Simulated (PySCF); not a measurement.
# C8H6O2: a tour of settings

Which settings matter for C8H6O2 (`C=CC1=CC=CC(=O)C1=O`), and how do bad ones show?

Programs: PySCF 2.14.0, with density-fitted response routines of our own. Each step states its level of theory. These are calculated values for one molecule in the gas phase, unless marked as measured. Atoms are numbered from 0 throughout.

### Step 1. The starting structure

16 atoms, charge 0, multiplicity 1; geometry from: GFN2-xTB.

Bonds of the start (Å): C0–C1 1.33, C1–C2 1.45, C2–C3 1.36, C3–C4 1.43, C4–C5 1.35, C5–C6 1.46, C6–O7 1.21, C6–C8 1.55, C8–O9 1.21, C8–C2 1.48, C0–H10 1.08, C0–H11 1.08, C1–H12 1.09, C3–H13 1.08, C4–H14 1.08, C5–H15 1.08.

### Step 2. Shielding tensors: PBE0/pcSseg-1

Job settings and geometry (Å):

```
{"job": {"kind": "nmr", "xc": "PBE0", "basis": "pcSseg-1"}, "charge": 0, "multiplicity": 1}
C     -2.710610     0.967000     0.256322
C     -1.920128     0.067323    -0.326893
C     -0.485425    -0.076051    -0.160778
C      0.169366    -1.056623    -0.839586
C      1.576514    -1.282796    -0.744465
C      2.369253    -0.526538     0.037432
C      1.818433     0.565766     0.825889
O      2.487227     1.278914     1.542262
C      0.292854     0.817092     0.731006
O     -0.177311     1.719201     1.383531
H     -2.334147     1.707250     0.938926
H     -3.769454     0.979430     0.058031
H     -2.355554    -0.656722    -1.007732
H     -0.395480    -1.709528    -1.491697
H      1.993647    -2.091788    -1.327450
H      3.433215    -0.692986     0.113790
```

Level: GIAO PBE0/pcSseg-1 NMR shielding, non-relativistic, gas phase.

Run with:

```sh
OMP_NUM_THREADS=1 python probes_run.py task.json out
```

One launch serves the whole session: the jobs run in the order shown.

The program printed:

```text
coarse grid: 14584 points
cycle   1  E = -457.9412348866  dE =  1.975e+00  |g| = 1.083e+00  |ddm| = 4.129e+00
cycle   2  E = -456.8560778068  dE =  1.085e+00  |g| = 2.596e+00  |ddm| = 4.194e+00
cycle   3  E = -458.1773079794  dE = -1.321e+00  |g| = 1.643e-01  |ddm| = 3.309e+00
cycle   4  E = -458.1813110397  dE = -4.003e-03  |g| = 1.109e-01  |ddm| = 2.628e-01
cycle   5  E = -458.1841684835  dE = -2.857e-03  |g| = 4.256e-02  |ddm| = 1.453e-01
cycle   6  E = -458.1846287102  dE = -4.602e-04  |g| = 8.824e-03  |ddm| = 4.415e-02
cycle   7  E = -458.1846451370  dE = -1.643e-05  |g| = 3.869e-03  |ddm| = 1.013e-02
cycle   8  E = -458.1846479193  dE = -2.782e-06  |g| = 1.458e-03  |ddm| = 5.034e-03
final grid: 144312 points
cycle   9  E = -458.2659349116  dE = -3.771e-06  |g| = 1.583e-02  |ddm| = 4.645e-02
cycle  10  E = -458.2657562437  dE =  1.787e-04  |g| = 3.431e-02  |ddm| = 4.404e-02
cycle  11  E = -458.2659825973  dE = -2.264e-04  |g| = 2.624e-03  |ddm| = 3.201e-02
cycle  12  E = -458.2659842320  dE = -1.635e-06  |g| = 5.265e-04  |ddm| = 2.550e-03
cycle  13  E = -458.2659842910  dE = -5.902e-08  |g| = 2.069e-04  |ddm| = 6.057e-04
cycle  14  E = -458.2659843027  dE = -1.172e-08  |g| = 5.020e-05  |ddm| = 2.699e-04
cycle  15  E = -458.2659843034  dE = -6.115e-10  |g| = 1.858e-05  |ddm| = 7.560e-05
converged SCF energy = -458.2659843034

GIAO shielding tensors (ppm)
atom      isotropic    diamagn.    paramagn.     s11        s22        s33       span
  0 C       48.210     253.885    -205.675    -63.061     36.559    171.133    234.194
  1 C       46.715     249.949    -203.234    -64.520     63.428    141.237    205.757
  2 C       46.538     263.123    -216.586    -50.952     37.893    152.672    203.623
  3 C       44.499     252.563    -208.064    -65.232     50.719    148.008    213.240
  4 C       40.994     254.515    -213.521    -87.688     47.649    163.021    250.709
  5 C       53.647     255.469    -201.821    -39.228     59.958    140.212    179.440
  6 C        1.883     250.641    -248.758   -100.824      7.305     99.168    199.991
  7 O     -438.631     396.059    -834.691  -1271.299   -428.331    383.735   1655.034
  8 C        2.423     244.801    -242.378    -94.525      9.352     92.442    186.967
  9 O     -405.128     399.812    -804.940  -1207.400   -410.609    402.625   1610.025
 10 H       23.942      32.028      -8.086     20.316     23.085     28.423      8.107
 11 H       25.589      27.419      -1.830     23.145     25.122     28.498      5.354
 12 H       25.267      31.452      -6.186     23.300     23.312     29.188      5.888
 13 H       25.123      33.060      -7.937     22.286     24.091     28.993      6.707
 14 H       24.627      29.435      -4.807     22.400     24.068     27.415      5.015
 15 H       25.626      29.174      -3.548     24.066     24.257     28.556      4.490
```

Run time: 34 s. Hardware: 1 thread of Arm Neoverse V2, shared host; peak memory 0.91 GiB.

The references, computed at this level on geometries of the same kind, shield at (ppm): 1H TMS 31.72, 13C TMS 186.9, 17O H2O 336.1. Their shielding less the atom's gives the shift. The references are single molecules in the gas phase, so shifts against H2O, NH3 or PH3 are not on the usual liquid scales.

```tsv
atoms	environment	σ (ppm)	δ (ppm)	δ scaled to CDCl3
C6	ketone carbonyl carbon	1.9	185.0	178.7
C8	ketone carbonyl carbon	2.4	184.5	178.2
C4	β carbon of a C=C–C=O unit	41.0	145.9	140.5
C3	β carbon of a C=C–C=O unit	44.5	142.4	137.1
C2	α carbon of a C=C–C=O unit	46.5	140.4	135.1
C1	alkene CH	46.7	140.2	134.9
C0	terminal =CH2 carbon	48.2	138.7	133.5
C5	α carbon of a C=C–C=O unit	53.6	133.3	128.2
H10	hydrogen on a terminal =CH2 carbon	23.94	7.78	7.44
H14	hydrogen on a β carbon of a C=C–C=O unit	24.63	7.09	6.79
H13	hydrogen on a β carbon of a C=C–C=O unit	25.12	6.59	6.32
H12	hydrogen on an alkene CH	25.27	6.45	6.19
H11	hydrogen on a terminal =CH2 carbon	25.59	6.13	5.88
H15	hydrogen on an α carbon of a C=C–C=O unit	25.63	6.09	5.85
O7	ketone oxygen	-438.6	774.7	–
O9	ketone oxygen	-405.1	741.2	–
```

The scaled column applies a straight-line fit of computed shieldings to shifts measured in CDCl3 (root-mean-square error 0.16 ppm for H, 1.9 ppm for C).

The run also stored atomic charges by several schemes (e):

```tsv
atoms	Mulliken	IAO	Hirshfeld	ESP fit
C0	-0.07	-0.28	-0.08	-0.37
C1	-0.16	-0.15	-0.05	-0.13
C2	-0.25	-0.04	0.00	-0.08
C3	-0.02	-0.13	-0.03	-0.18
C4	-0.02	-0.12	-0.02	-0.11
C5	-0.11	-0.20	-0.05	-0.35
C6	0.24	0.31	0.13	0.50
O7	-0.31	-0.35	-0.20	-0.44
C8	0.34	0.31	0.15	0.55
O9	-0.32	-0.34	-0.17	-0.45
```

Mayer bond orders: C0–C1 1.90, C1–C2 1.13, C2–C3 1.61, C3–C4 1.16, C4–C5 1.68, C5–C6 1.09, C6–O7 1.95, C6–C8 0.87, C8–O9 1.98, C8–C2 0.92.

Ring of atoms C2, C3, C4, C5, C6, C8: NICS(0) 11.5, NICS(1) 2.8, NICS(1)zz 9.6 ppm.

### Step 3. TDDFT and polarisability: PBE0/def2-SVPD

Same as in step 2 but for these lines:

```diff
@@ -1,2 +1,2 @@
-{"job": {"kind": "nmr", "xc": "PBE0", "basis": "pcSseg-1"}, "charge": 0, "multiplicity": 1}
+{"job": {"kind": "uv", "xc": "PBE0", "basis": "def2-SVPD", "nstates": 6, "ntriplets": 2}, "charge": 0, "multiplicity": 1}
 C     -2.710610     0.967000     0.256322
```

With the program's defaults for keys left out, this is: TDDFT PBE0/def2-SVPD, vertical, gas phase, core orbitals frozen in the response.

The program printed:

```text
coarse grid: 14584 points
cycle   1  E = -457.6879016069  dE =  1.886e+00  |g| = 1.045e+00  |ddm| = 1.022e+01
cycle   2  E = -456.6142656214  dE =  1.074e+00  |g| = 2.546e+00  |ddm| = 7.511e+00
cycle   3  E = -457.9175743620  dE = -1.303e+00  |g| = 1.562e-01  |ddm| = 6.356e+00
cycle   4  E = -457.9210928438  dE = -3.518e-03  |g| = 1.095e-01  |ddm| = 7.864e-01
cycle   5  E = -457.9240100590  dE = -2.917e-03  |g| = 4.011e-02  |ddm| = 3.417e-01
cycle   6  E = -457.9244285702  dE = -4.185e-04  |g| = 7.762e-03  |ddm| = 1.012e-01
cycle   7  E = -457.9244418767  dE = -1.331e-05  |g| = 3.222e-03  |ddm| = 2.339e-02
cycle   8  E = -457.9244439640  dE = -2.087e-06  |g| = 1.195e-03  |ddm| = 8.312e-03
final grid: 144312 points
cycle   9  E = -458.0044988969  dE = -8.820e-06  |g| = 1.447e-02  |ddm| = 2.457e-01
cycle  10  E = -458.0043411170  dE =  1.578e-04  |g| = 3.148e-02  |ddm| = 8.772e-02
cycle  11  E = -458.0045409924  dE = -1.999e-04  |g| = 2.429e-03  |ddm| = 5.867e-02
cycle  12  E = -458.0045424494  dE = -1.457e-06  |g| = 4.736e-04  |ddm| = 5.813e-03
cycle  13  E = -458.0045425002  dE = -5.077e-08  |g| = 1.773e-04  |ddm| = 1.292e-03
cycle  14  E = -458.0045425089  dE = -8.721e-09  |g| = 4.685e-05  |ddm| = 6.154e-04
cycle  15  E = -458.0045425094  dE = -5.272e-10  |g| = 1.996e-05  |ddm| = 1.841e-04
converged SCF energy = -458.0045425094

Static polarisability (au): isotropic 106.917, principal 54.753 109.615 156.384

Singlet excitations
state   eV       nm        f      main configurations
  1   1.7546    706.6   0.00003   H-1->L 0.98
  2   2.3915    518.4   0.07459   H->L 0.98
  3   3.0798    402.6   0.00001   H-2->L 0.96
  4   4.2416    292.3   0.01168   H-3->L 0.97
  5   4.8182    257.3   0.00001   H-1->L+1 0.93
  6   5.4134    229.0   0.45675   H->L+1 0.90

Triplet excitations (Tamm-Dancoff, eV): 1.3026 1.3511
```

Wall time 55 s (1 thread of Arm Neoverse V2, shared host); peak memory 1.1 GiB.

The orbitals next to the gap, with their largest atomic shares:

```tsv
orbital	eV	atoms
HOMO−3	-9.01	C1 23 %, C0 16 %, C4 14 %
HOMO−2	-8.79	O7 41 %, O9 34 %, C6 6 %
HOMO−1	-7.40	O7 28 %, O9 28 %, C6 12 %
HOMO	-7.08	C0 20 %, C5 15 %, C1 14 %
LUMO	-3.91	O7 16 %, O9 15 %, C8 12 %
LUMO+1	-1.14	C0 21 %, C1 14 %, C2 10 %
LUMO+2	-0.18	C4 20 %, C3 17 %, C8 14 %
```

With each of the 6 states as a Gaussian band of 0.4 eV half-width at 1/e, the curve within the window shown has maxima at 518 nm (ε 3,000), 292 nm (ε 480), 229 nm (ε 18,000) L/(mol cm). Beyond the last state computed it falls off for lack of states. The curve at chosen wavelengths:

nm, ε (L/mol/cm) and a bar:
```
      217      10537 ##############################
      251       4567 #############
      285        455 #
      320        204 #
      354         17 
      388         54 
      422        467 #
      457       1583 #####
      491       2701 ########
      525       3003 #########
      559       2502 #######
      594       1694 #####
      628       1018 ###
      662        563 ##
      696        296 #
      731        148 
      765         75 
      799         38 
      833         19 
      868         10 
      902          5 
      936          3 
      970          2 
     1005          1 
     1039          1 
     1073          0
```

Ground-state properties from the same run:

```tsv
property	computed
dipole moment (D)	5.34
polarisability (Å³)	15.84
HOMO–LUMO gap (eV)	3.17
−ε(HOMO) (eV)	7.08
```

### Step 4. Shielding tensors: X3LYP/6-31G*

Same as in step 3 but for these lines:

```diff
@@ -1,2 +1,2 @@
-{"job": {"kind": "uv", "xc": "PBE0", "basis": "def2-SVPD", "nstates": 6, "ntriplets": 2}, "charge": 0, "multiplicity": 1}
+{"job": {"kind": "nmr", "xc": "X3LYP", "basis": "6-31G*", "pop": false, "scf": {"conv": 1e-06}}, "charge": 0, "multiplicity": 1}
 C     -2.710610     0.967000     0.256322
```

Method: GIAO X3LYP/6-31G* NMR shielding, non-relativistic, gas phase.

The program printed:

```text
final grid: 144312 points
cycle   1  E = -458.3454584772  dE =  1.959e+00  |g| = 1.158e+00  |ddm| = 4.455e+00
cycle   2  E = -456.9655318320  dE =  1.380e+00  |g| = 2.857e+00  |ddm| = 4.257e+00
cycle   3  E = -458.6206199141  dE = -1.655e+00  |g| = 2.045e-01  |ddm| = 3.369e+00
cycle   4  E = -458.6272723483  dE = -6.652e-03  |g| = 1.376e-01  |ddm| = 3.755e-01
cycle   5  E = -458.6316875207  dE = -4.415e-03  |g| = 5.788e-02  |ddm| = 1.867e-01
cycle   6  E = -458.6325740914  dE = -8.866e-04  |g| = 1.090e-02  |ddm| = 6.350e-02
cycle   7  E = -458.6325973904  dE = -2.330e-05  |g| = 5.623e-03  |ddm| = 1.336e-02
cycle   8  E = -458.6326036076  dE = -6.217e-06  |g| = 1.991e-03  |ddm| = 6.535e-03
cycle   9  E = -458.6326043648  dE = -7.572e-07  |g| = 6.255e-04  |ddm| = 2.354e-03
converged SCF energy = -458.6326043648

GIAO shielding tensors (ppm)
atom      isotropic    diamagn.    paramagn.     s11        s22        s33       span
  0 C       68.151     258.467    -190.317    -28.434     55.531    177.356    205.790
  1 C       65.010     254.221    -189.211    -32.484     80.390    147.123    179.607
  2 C       62.874     253.455    -190.581    -24.545     52.674    160.492    185.038
  3 C       61.369     262.519    -201.150    -35.074     65.661    153.521    188.595
  4 C       59.294     255.899    -196.605    -53.074     63.280    167.675    220.749
  5 C       72.097     256.980    -184.883     -9.498     76.005    149.784    159.282
  6 C       20.178     250.870    -230.692    -71.536     21.530    110.542    182.078
  7 O     -364.385     396.391    -760.775  -1131.363   -354.088    392.297   1523.661
  8 C       20.632     253.121    -232.488    -65.078     22.514    104.461    169.540
  9 O     -333.011     401.325    -734.336  -1066.804   -338.064    405.835   1472.639
 10 H       25.165      33.908      -8.743     21.462     24.617     29.417      7.955
 11 H       26.827      28.650      -1.822     24.572     26.324     29.586      5.013
 12 H       26.367      30.761      -4.394     24.250     24.447     30.405      6.155
 13 H       26.391      32.361      -5.969     23.475     25.403     30.296      6.820
 14 H       25.816      27.804      -1.988     23.455     25.198     28.794      5.340
 15 H       26.813      27.394      -0.581     25.043     25.689     29.707      4.664
```

Run time: 20 s. Hardware: 1 thread of Arm Neoverse V2, shared host; peak memory 0.87 GiB.

In short: δ C6 172.0, C8 171.5, C4 132.9, C3 130.8, H10 7.33, H14 6.68 ppm.

### Step 5. Chemical shifts: X3LYP/pcSseg-1

Same as in step 4 but for these lines:

```diff
@@ -1,2 +1,2 @@
-{"job": {"kind": "nmr", "xc": "X3LYP", "basis": "6-31G*", "pop": false, "scf": {"conv": 1e-06}}, "charge": 0, "multiplicity": 1}
+{"job": {"kind": "nmr", "xc": "X3LYP", "basis": "pcSseg-1", "pop": true}, "charge": 0, "multiplicity": 1}
 C     -2.710610     0.967000     0.256322
```

Method: GIAO X3LYP/pcSseg-1 NMR shielding, non-relativistic, gas phase.

The program printed:

```text
coarse grid: 14584 points
cycle   1  E = -458.2308806738  dE =  1.936e+00  |g| = 1.161e+00  |ddm| = 4.150e+00
cycle   2  E = -456.8878050192  dE =  1.343e+00  |g| = 2.858e+00  |ddm| = 4.800e+00
cycle   3  E = -458.4928781888  dE = -1.605e+00  |g| = 2.039e-01  |ddm| = 3.875e+00
cycle   4  E = -458.4991245552  dE = -6.246e-03  |g| = 1.385e-01  |ddm| = 3.319e-01
cycle   5  E = -458.5035501610  dE = -4.426e-03  |g| = 5.571e-02  |ddm| = 1.789e-01
cycle   6  E = -458.5043501955  dE = -8.000e-04  |g| = 1.095e-02  |ddm| = 5.766e-02
cycle   7  E = -458.5043746698  dE = -2.447e-05  |g| = 5.229e-03  |ddm| = 1.267e-02
cycle   8  E = -458.5043797187  dE = -5.049e-06  |g| = 1.947e-03  |ddm| = 6.472e-03
final grid: 144312 points
cycle   9  E = -458.6050990557  dE = -2.855e-05  |g| = 8.721e-03  |ddm| = 3.976e-02
cycle  10  E = -458.6050492235  dE =  4.983e-05  |g| = 1.821e-02  |ddm| = 2.437e-02
cycle  11  E = -458.6051140478  dE = -6.482e-05  |g| = 2.518e-03  |ddm| = 1.799e-02
cycle  12  E = -458.6051154295  dE = -1.382e-06  |g| = 3.711e-04  |ddm| = 2.321e-03
cycle  13  E = -458.6051154545  dE = -2.502e-08  |g| = 1.959e-04  |ddm| = 4.887e-04
cycle  14  E = -458.6051154651  dE = -1.058e-08  |g| = 4.691e-05  |ddm| = 2.383e-04
cycle  15  E = -458.6051154657  dE = -5.612e-10  |g| = 1.397e-05  |ddm| = 6.952e-05
converged SCF energy = -458.6051154657

GIAO shielding tensors (ppm)
atom      isotropic    diamagn.    paramagn.     s11        s22        s33       span
  0 C       43.912     253.357    -209.446    -67.714     33.274    166.175    233.889
  1 C       40.898     249.389    -208.491    -71.059     58.445    135.307    206.366
  2 C       40.217     262.934    -222.717    -57.494     30.490    147.656    205.150
  3 C       38.754     252.771    -214.017    -71.866     45.930    142.200    214.066
  4 C       35.310     254.332    -219.022    -94.440     42.758    157.611    252.050
  5 C       48.426     255.386    -206.960    -44.204     55.519    133.963    178.167
  6 C       -3.935     250.695    -254.629   -107.006      1.606     93.595    200.601
  7 O     -441.984     396.897    -838.881  -1268.059   -436.607    378.713   1646.772
  8 C       -3.325     245.767    -249.092   -100.664      3.916     86.773    187.436
  9 O     -408.646     400.979    -809.625  -1204.997   -418.282    397.341   1602.338
 10 H       24.146      32.532      -8.386     20.521     23.346     28.571      8.049
 11 H       25.834      27.394      -1.560     23.413     25.373     28.717      5.304
 12 H       25.480      31.702      -6.221     23.407     23.593     29.440      6.033
 13 H       25.351      33.333      -7.983     22.374     24.408     29.270      6.896
 14 H       24.866      29.516      -4.649     22.534     24.362     27.702      5.169
 15 H       25.851      29.157      -3.307     24.236     24.575     28.740      4.504
```

Wall time 34 s (1 thread of Arm Neoverse V2, shared host); peak memory 0.94 GiB.

Key values: δ C6 186.1, C8 185.5, C4 146.9, C3 143.4, H10 7.66, H14 6.94 ppm.

### Step 6. Ultraviolet spectrum: HSE06/ANO-RCC-VDZP

Same as in step 5 but for these lines:

```diff
@@ -1,2 +1,2 @@
-{"job": {"kind": "nmr", "xc": "X3LYP", "basis": "pcSseg-1", "pop": true}, "charge": 0, "multiplicity": 1}
+{"job": {"kind": "uv", "xc": "HSE06", "basis": "ANO-RCC-VDZP", "nstates": 25, "ntriplets": 5, "tda": true, "grid": 3}, "charge": 0, "multiplicity": 1}
 C     -2.710610     0.967000     0.256322
```

Level: TDA HSE06/ANO-RCC-VDZP, vertical, gas phase, core orbitals frozen in the response.

The program printed:

```text
coarse grid: 14584 points
cycle   1  E = -458.2527943897  dE =  1.937e+00  |g| = 1.073e+00  |ddm| = 5.958e+00
cycle   2  E = -456.8950702889  dE =  1.358e+00  |g| = 2.782e+00  |ddm| = 3.456e+00
cycle   3  E = -458.4916537128  dE = -1.597e+00  |g| = 2.130e-01  |ddm| = 2.715e+00
cycle   4  E = -458.4978871728  dE = -6.233e-03  |g| = 1.538e-01  |ddm| = 4.088e-01
cycle   5  E = -458.5035229757  dE = -5.636e-03  |g| = 6.893e-02  |ddm| = 2.400e-01
cycle   6  E = -458.5048347911  dE = -1.312e-03  |g| = 1.158e-02  |ddm| = 8.889e-02
cycle   7  E = -458.5048550850  dE = -2.029e-05  |g| = 7.943e-03  |ddm| = 2.045e-02
cycle   8  E = -458.5048697209  dE = -1.464e-05  |g| = 2.009e-03  |ddm| = 9.933e-03
cycle   9  E = -458.5048705087  dE = -7.878e-07  |g| = 7.078e-04  |ddm| = 2.383e-03
final grid: 199960 points
cycle  10  E = -458.4914379189  dE = -4.492e-05  |g| = 5.163e-03  |ddm| = 4.076e-02
cycle  11  E = -458.4914249249  dE =  1.299e-05  |g| = 9.128e-03  |ddm| = 1.291e-02
cycle  12  E = -458.4914433169  dE = -1.839e-05  |g| = 2.544e-03  |ddm| = 1.027e-02
cycle  13  E = -458.4914447741  dE = -1.457e-06  |g| = 2.564e-04  |ddm| = 2.386e-03
cycle  14  E = -458.4914447769  dE = -2.763e-09  |g| = 1.766e-04  |ddm| = 4.518e-04
cycle  15  E = -458.4914447848  dE = -7.914e-09  |g| = 3.843e-05  |ddm| = 2.104e-04
cycle  16  E = -458.4914447851  dE = -3.231e-10  |g| = 1.622e-05  |ddm| = 5.611e-05
converged SCF energy = -458.4914447851

Static polarisability (au): isotropic 98.182, principal 41.686 103.609 149.251

Singlet excitations
state   eV       nm        f      main configurations
  1   1.7808    696.2   0.00002   H-1->L 0.98
  2   2.5926    478.2   0.11640   H->L 0.93
  3   3.0814    402.4   0.00000   H-2->L 0.96
  4   4.3401    285.7   0.01571   H-3->L 0.92
  5   4.8425    256.0   0.00013   H-1->L+1 0.94
  6   5.5729    222.5   0.02504   H-4->L 0.56, H->L+2 0.37
  7   5.6287    220.3   0.00001   H-5->L 0.91
  8   5.6746    218.5   0.00001   H-1->L+2 0.89
  9   5.7828    214.4   0.70181   H->L+1 0.81, H->L+2 0.09
 10   5.9955    206.8   0.00014   H-7->L 0.81
 11   6.0353    205.4   0.00182   H->L+3 0.98
 12   6.1898    200.3   0.00007   H-8->L 0.49, H-2->L+1 0.34, H-7->L 0.08
 13   6.3892    194.1   0.00002   H-2->L+1 0.49, H-8->L 0.46
 14   6.4958    190.9   0.01946   H-1->L+3 0.94
 15   6.6223    187.2   0.06012   H-6->L 0.39, H-3->L+1 0.23, H-4->L 0.14
 16   6.7474    183.8   0.00219   H->L+4 0.98
 17   6.9393    178.7   0.15056   H-6->L 0.43, H->L+2 0.13, H-3->L+1 0.10
 18   7.0304    176.4   0.13546   H->L+5 0.37, H-3->L+1 0.29, H->L+2 0.11
 19   7.0550    175.7   0.00005   H-2->L+2 0.67, H-1->L+5 0.15
 20   7.2292    171.5   0.03480   H-1->L+4 0.95
 21   7.2653    170.7   0.00516   H-10->L 0.46, H-9->L 0.40, H-1->L+5 0.08
 22   7.3016    169.8   0.00022   H-1->L+5 0.67, H-9->L 0.21
 23   7.3560    168.5   0.00048   H-10->L 0.46, H-9->L 0.25, H-2->L+2 0.18
 24   7.4022    167.5   0.01955   H->L+6 0.97
 25   7.7902    159.2   0.00550   H-1->L+6 0.82, H-3->L+2 0.09

Triplet excitations (Tamm-Dancoff, eV): 1.2961 1.3410 2.5606 3.1988 3.9136
```

Run time: 2.4 min. Hardware: 1 thread of Arm Neoverse V2, shared host; peak memory 1 GiB.

Key values: HOMO -6.57 eV, LUMO -4.13 eV; lowest singlet 1.78 eV.

### Step 7. Run by run: NMR shifts

Shifts (ppm) of some atoms, chosen among heavy atoms and hydrogens apart, with basis size and wall time:

```tsv
run	C6	C1	C0	H13	H11	O7	O9	functions	time
PBE0/pcSseg-1	185.0	140.2	138.7	6.59	6.13	774.7	741.2	200	34 s
X3LYP/6-31G*	172.0	127.1	124.0	6.10	5.67	687.9	656.6	152	20 s
X3LYP/pcSseg-1	186.1	141.3	138.3	6.46	5.98	778.7	745.3	200	34 s
```

### Step 8. Run by run: electronic excitations

Excitations and ground-state properties, with basis size and wall time:

```tsv
run	lowest singlet (eV)	brightest (eV)	f	gap (eV)	α (Å³)	μ (D)	functions	time
PBE0/def2-SVPD	1.75	5.41	0.457	3.17	15.84	5.34	254	55 s
HSE06/ANO-RCC-VDZP	1.78	5.78	0.702	2.44	14.55	5.34	170	2.4 min
```

### Step 9. What came out

| quantity | value |
| --- | --- |
| 13C shifts against TMS (PBE0/pcSseg-1) | 185.0, 184.5, 145.9, 142.4, 140.4, 140.2, 138.7, 133.3 ppm |
| 1H shifts against TMS (PBE0/pcSseg-1) | 7.78, 7.09, 6.59, 6.45, 6.13, 6.09 ppm |
| 17O shifts against H2O (PBE0/pcSseg-1) | 774.7, 741.2 ppm |
| lowest singlet (PBE0/def2-SVPD) | 1.75 eV (707 nm), f = 0.000 |
| brightest single state of those computed | state 6, 5.41 eV, f = 0.457 |
| lowest triplet | 1.30 eV |
| range of the shift of O7 | 687.9 to 778.7 ppm |
| range of the lowest singlet | 1.75 to 1.78 eV |

What this shows: Single values in the summary come from the first run of each kind that ended normally (PBE0/pcSseg-1; PBE0/def2-SVPD), which need not be the best level. The first singlet state (HOMO−1→LUMO 0.98) lies at 1.75 eV and is dark; of the 6 states computed, the strongest absorption comes from state 6 at 5.41 eV (the last computed, so partners may be missing). State 2 absorbs in the visible (518 nm). The lowest triplet lies 0.45 eV below the lowest singlet (triplets in Tamm-Dancoff, singlets in full TDDFT). Across the 3 runs the shift of O7 moves most, between 687.9 (X3LYP/6-31G*) and 778.7 ppm (X3LYP/pcSseg-1). The lowest singlet runs from 1.75 eV (PBE0/def2-SVPD) to 1.78 eV (HSE06/ANO-RCC-VDZP), while the orbital gap spans 2.44 to 3.17 eV. The lowest state need not be the same one in every run. The runs solved for a few states only, so the brightest column depends on that window.
